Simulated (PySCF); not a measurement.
# C6H10OS: runs on many settings, part 2 of 2

PySCF 2.14.0. Atoms count from 0. The steps go on from the part before.

## 6. Indirect couplings: PBE0/LANL2DZ

Job settings and geometry (Å):

```
{"job": {"kind": "j", "xc": "PBE0", "basis": "LANL2DZ", "grid": 0, "scf": {"max_cycle": 59}}, "charge": 0, "multiplicity": 1}
C      3.188850     1.393672    -0.120864
C      2.252018     0.297933    -0.012415
C      1.493167    -0.628021     0.071001
C      0.541856    -1.693099     0.195307
S     -1.068584    -1.055358     0.925563
O     -1.995959    -2.184378     0.839942
C     -1.472199     0.035110    -0.522504
C     -2.813301     0.695068    -0.273442
H      3.851779     1.233711    -0.970784
H      3.787694     1.460929     0.786983
H      2.653080     2.332463    -0.262629
H      0.891930    -2.459650     0.887964
H      0.300874    -2.151872    -0.763730
H     -0.665136     0.760044    -0.605251
H     -1.504394    -0.595455    -1.409638
H     -3.125597     1.275402    -1.139628
H     -3.564473    -0.067473    -0.076794
H     -2.760365     1.357292     0.588093
```

Method: PBE0/LANL2DZ indirect spin-spin coupling, non-relativistic, gas phase.

Output:

```text
final grid: 15432 points
cycle   1  E = -318.6791738217  dE = -2.649e-01  |g| = 1.467e+00  |ddm| = 5.324e+00
cycle   2  E = -316.9606308174  dE =  1.719e+00  |g| = 3.049e+00  |ddm| = 8.553e+00
cycle   3  E = -319.1514963554  dE = -2.191e+00  |g| = 8.830e-01  |ddm| = 7.683e+00
cycle   4  E = -319.3898388196  dE = -2.383e-01  |g| = 1.324e-01  |ddm| = 1.595e+00
cycle   5  E = -319.3928188834  dE = -2.980e-03  |g| = 7.423e-02  |ddm| = 2.169e-01
cycle   6  E = -319.3941063962  dE = -1.288e-03  |g| = 2.694e-02  |ddm| = 9.716e-02
cycle   7  E = -319.3942743358  dE = -1.679e-04  |g| = 9.316e-03  |ddm| = 3.875e-02
cycle   8  E = -319.3942978824  dE = -2.355e-05  |g| = 1.635e-03  |ddm| = 1.387e-02
cycle   9  E = -319.3942986562  dE = -7.738e-07  |g| = 5.580e-04  |ddm| = 3.207e-03
cycle  10  E = -319.3942987423  dE = -8.609e-08  |g| = 1.366e-04  |ddm| = 8.526e-04
cycle  11  E = -319.3942987470  dE = -4.701e-09  |g| = 2.963e-05  |ddm| = 1.992e-04
cycle  12  E = -319.3942987472  dE = -2.378e-10  |g| = 9.147e-06  |ddm| = 6.215e-05
converged SCF energy = -319.3942987472

Indirect spin-spin couplings (Hz)
  i      j    bonds     total        FC       PSO       DSO        SD
  0 C    1 C    1     83.210    84.831    -1.811     0.191         -
  0 C    2 C    2      8.383     8.829    -0.315    -0.131         -
  0 C    3 C    3      1.899     1.976    -0.010    -0.067         -
  0 C    8 H    1    149.177   147.713     0.796     0.669         -
  0 C    9 H    1    149.063   147.600     0.794     0.669         -
  0 C   10 H    1    147.874   146.383     0.814     0.676         -
  0 C   11 H    4     -2.290    -2.117     0.053    -0.225         -
  0 C   12 H    4     -2.246    -2.074     0.051    -0.223         -
  1 C    2 C    1    186.986   181.106     5.691     0.190         -
  1 C    3 C    2      5.373     5.929    -0.433    -0.123         -
  1 C    4 S    3     -0.005    -0.000    -0.001    -0.004         -
  1 C    8 H    2    -14.731   -14.555    -0.013    -0.162         -
  1 C    9 H    2    -14.676   -14.484    -0.030    -0.162         -
  1 C   10 H    2    -14.374   -14.197    -0.019    -0.158         -
  1 C   11 H    3      7.657     7.649     0.387    -0.378         -
  1 C   12 H    3      7.597     7.595     0.374    -0.372         -
  2 C    3 C    1     84.725    86.664    -2.166     0.226         -
  2 C    4 S    2      0.021     0.000     0.003     0.018         -
  2 C    5 O    3      0.655     0.618     0.021     0.016         -
  2 C    6 C    3      0.192     0.147    -0.012     0.057         -
  2 C    8 H    3      7.288     7.331     0.332    -0.375         -
  2 C    9 H    3      7.514     7.551     0.342    -0.379         -
  2 C   10 H    3      7.633     7.657     0.359    -0.382         -
  2 C   11 H    2    -13.814   -13.608    -0.096    -0.110         -
  2 C   12 H    2    -12.442   -12.231    -0.105    -0.106         -
  2 C   13 H    4      0.607     0.249    -0.095     0.453         -
  2 C   15 H    5     -0.219    -0.163     0.057    -0.113         -
  3 C    4 S    1      0.066    -0.001     0.011     0.056         -
  3 C    5 O    2     -9.379    -9.667     0.307    -0.018         -
  3 C    6 C    2      1.007     1.087    -0.142     0.062         -
  3 C    7 C    3      3.438     3.488    -0.018    -0.032         -
  3 C    8 H    4     -3.228    -3.052     0.039    -0.214         -
  3 C    9 H    4     -2.593    -2.417     0.036    -0.212         -
  3 C   10 H    4     -3.200    -3.016     0.031    -0.215         -
  3 C   11 H    1    166.423   165.141     0.457     0.825         -
  3 C   12 H    1    168.616   167.362     0.386     0.868         -
  3 C   13 H    3      0.087    -0.019    -0.046     0.152         -
  3 C   14 H    3      3.528     3.410    -0.078     0.196         -
  3 C   15 H    4      0.776     0.885     0.079    -0.188         -
  3 C   16 H    4     -0.425    -0.360     0.056    -0.121         -
  3 C   17 H    4     -0.263    -0.215     0.073    -0.122         -
  4 S    6 C    1      0.039    -0.001    -0.018     0.057         -
  4 S    7 C    2      0.009     0.000     0.000     0.009         -
  4 S   11 H    2      0.019     0.000     0.001     0.019         -
  4 S   12 H    2      0.002     0.000    -0.012     0.014         -
  4 S   13 H    2      0.019     0.000    -0.007     0.026         -
  4 S   14 H    2     -0.012     0.000    -0.026     0.014         -
  4 S   15 H    3     -0.067    -0.000     0.028    -0.095         -
  4 S   16 H    3      0.018    -0.000    -0.018     0.036         -
  4 S   17 H    3      0.024    -0.000    -0.010     0.034         -
  5 O    6 C    2     -7.570    -7.510    -0.044    -0.016         -
  5 O    7 C    3     -0.013     0.014    -0.025    -0.001         -
  5 O    8 H    6     -0.155    -0.200    -0.027     0.073         -
  5 O   10 H    6     -0.223    -0.270    -0.009     0.056         -
  5 O   11 H    3      0.518     0.963    -0.438    -0.007         -
  5 O   12 H    3      0.459     0.696    -0.199    -0.038         -
  5 O   13 H    3      0.653     0.399     0.092     0.162         -
  5 O   14 H    3      0.041     0.260    -0.183    -0.036         -
  5 O   15 H    4     -0.614    -0.629    -0.123     0.137         -
  5 O   16 H    4     -0.393    -0.227    -0.037    -0.129         -
  5 O   17 H    4     -0.228    -0.070    -0.218     0.060         -
  6 C    7 C    1     46.288    46.809    -0.685     0.164         -
  6 C    8 H    6     -0.188    -0.110     0.001    -0.078         -
  6 C   11 H    3      5.509     5.675     0.082    -0.248         -
  6 C   12 H    3      3.658     3.534    -0.069     0.194         -
  6 C   13 H    1    152.517   151.346     0.300     0.871         -
  6 C   14 H    1    158.038   156.903     0.264     0.870         -
  6 C   15 H    2     -3.577    -3.578     0.219    -0.218         -
  6 C   16 H    2     -7.234    -7.146     0.083    -0.171         -
  6 C   17 H    2     -5.789    -5.616     0.027    -0.200         -
  7 C   11 H    4      0.854     0.998     0.096    -0.240         -
  7 C   12 H    4     -0.370    -0.311     0.081    -0.141         -
  7 C   13 H    2     -4.918    -4.768     0.066    -0.217         -
  7 C   14 H    2     -3.847    -3.720     0.078    -0.205         -
  7 C   15 H    1    145.080   143.564     0.813     0.702         -
  7 C   16 H    1    146.308   144.911     0.665     0.733         -
  7 C   17 H    1    141.970   140.468     0.775     0.727         -
  8 H    9 H    2    -20.496   -18.823     1.042    -2.715         -
  8 H   10 H    2    -20.817   -19.164     1.040    -2.693         -
  8 H   11 H    5      0.464     1.052     0.195    -0.783         -
  8 H   12 H    5      4.392     4.812     0.089    -0.508         -
  8 H   15 H    8     -0.177     0.044     0.110    -0.331         -
  8 H   16 H    8     -0.369     0.009     0.193    -0.571         -
  8 H   17 H    8     -0.255     0.002     0.134    -0.392         -
  9 H   10 H    2    -20.450   -18.790     1.040    -2.700         -
  9 H   11 H    5      4.797     5.212     0.088    -0.503         -
  9 H   12 H    5      4.054     4.767     0.267    -0.980         -
  9 H   13 H    7     -0.153     0.023     0.064    -0.239         -
  9 H   14 H    7     -0.443     0.007     0.211    -0.661         -
  9 H   15 H    8     -0.288     0.009     0.153    -0.450         -
  9 H   16 H    8     -0.341     0.025     0.186    -0.552         -
 10 H   11 H    5      3.868     4.588     0.270    -0.990         -
 10 H   12 H    5      0.411     0.991     0.191    -0.772         -
 10 H   13 H    7      0.701     0.018    -0.424     1.107         -
 10 H   16 H    8     -0.212     0.058     0.126    -0.396         -
 11 H   12 H    2    -19.060   -17.759     0.906    -2.207         -
 11 H   13 H    4     -1.094    -0.289     0.412    -1.218         -
 11 H   14 H    4     -1.113    -0.443     0.367    -1.036         -
 11 H   16 H    5     -0.448     0.055     0.294    -0.796         -
 11 H   17 H    5     -0.578    -0.094     0.306    -0.790         -
 12 H   13 H    4     -0.231    -0.238    -0.026     0.033         -
 12 H   14 H    4      0.917    -0.423    -0.672     2.012         -
 12 H   15 H    5     -0.451    -0.105     0.232    -0.578         -
 12 H   16 H    5     -0.193     0.045     0.149    -0.387         -
 12 H   17 H    5     -0.506     0.028     0.333    -0.866         -
 13 H   14 H    2    -15.504   -14.129     0.710    -2.084         -
 13 H   15 H    3      2.656     3.193     0.157    -0.695         -
 13 H   16 H    3     13.041    15.020     0.714    -2.693         -
 13 H   17 H    3      4.500     4.758     0.037    -0.295         -
 14 H   15 H    3      3.336     3.677     0.067    -0.408         -
 14 H   16 H    3      3.377     3.722     0.109    -0.454         -
 14 H   17 H    3     12.275    14.277     0.744    -2.746         -
 15 H   16 H    2    -18.718   -17.094     0.883    -2.507         -
 15 H   17 H    2    -18.097   -16.452     0.909    -2.555         -
 16 H   17 H    2    -17.287   -15.701     0.829    -2.415         -
```

It took 11 s on 1 thread of Arm Neoverse V1, shared host.

A normal end doesn't make this result sound: grid level 0 is too coarse; the basis LANL2DZ leaves the core to a potential or lacks core functions, which properties at the nuclei need. Its HOMO lies at -6.29 eV, against -6.60 eV in step 2 (PBE0/pcSseg-1), a different level, so the two don't compare directly.

## 7. Run by run: NMR shifts

Isotropic shieldings (ppm) of some atoms, chosen among heavy atoms and hydrogens apart, means over like atoms, with basis size and wall time:

```
                                 run     C2     C6     C7     H8    H15   S4     O5  functions  time
                       PBE0/pcSseg-1  110.0  130.2  176.7  29.68  30.26  147  265.4        193  32 s
WP04/ANO-RCC-VDZP in tetrahydrofuran  118.7  121.8  168.4  30.01  30.63  166  281.5        166  50 s
```

## 8. Results

What follows sums up all 2 parts.

| quantity | value |
| --- | --- |
| ¹³C shifts against TMS (PBE0/pcSseg-1) | 91.7, 76.9, 56.8, 51.5, 10.2, 4.9 ppm |
| ¹H shifts against TMS (PBE0/pcSseg-1, means over atoms taken as alike) | 3.68, 3.19, 3.13, 2.29, 2.03, 1.46 ppm |
| ³³S shifts against CS2 (PBE0/pcSseg-1) | 357 ppm |
| ¹⁷O shifts against H2O (PBE0/pcSseg-1) | 70.6 ppm |
| lowest singlet (PBE0/def2-SVPD) | 5.53 eV (224 nm), f = 0.074 |
| lowest triplet | 4.72 eV |
| range of the shielding of S4 | 147 to 166 ppm |
| property runs in this session | 5, of which 1 failed and 1 gave unsound results |

In words: Single values in the summary come from the first run of each kind that ended normally (PBE0/pcSseg-1; PBE0/def2-SVPD), which need not be the best level. At PBE0/pcSseg-1: The widest tensor belongs to S4: span 425 ppm, with a paramagnetic part of -908 ppm. The first singlet state (HOMO→LUMO 0.92) lies at 5.53 eV and is bright. The lowest triplet lies 0.82 eV below the lowest singlet (triplets in Tamm-Dancoff, singlets in full TDDFT). Across the 2 runs the shielding of S4 moves most, between 147 (PBE0/pcSseg-1) and 166 ppm (WP04/ANO-RCC-VDZP in tetrahydrofuran).
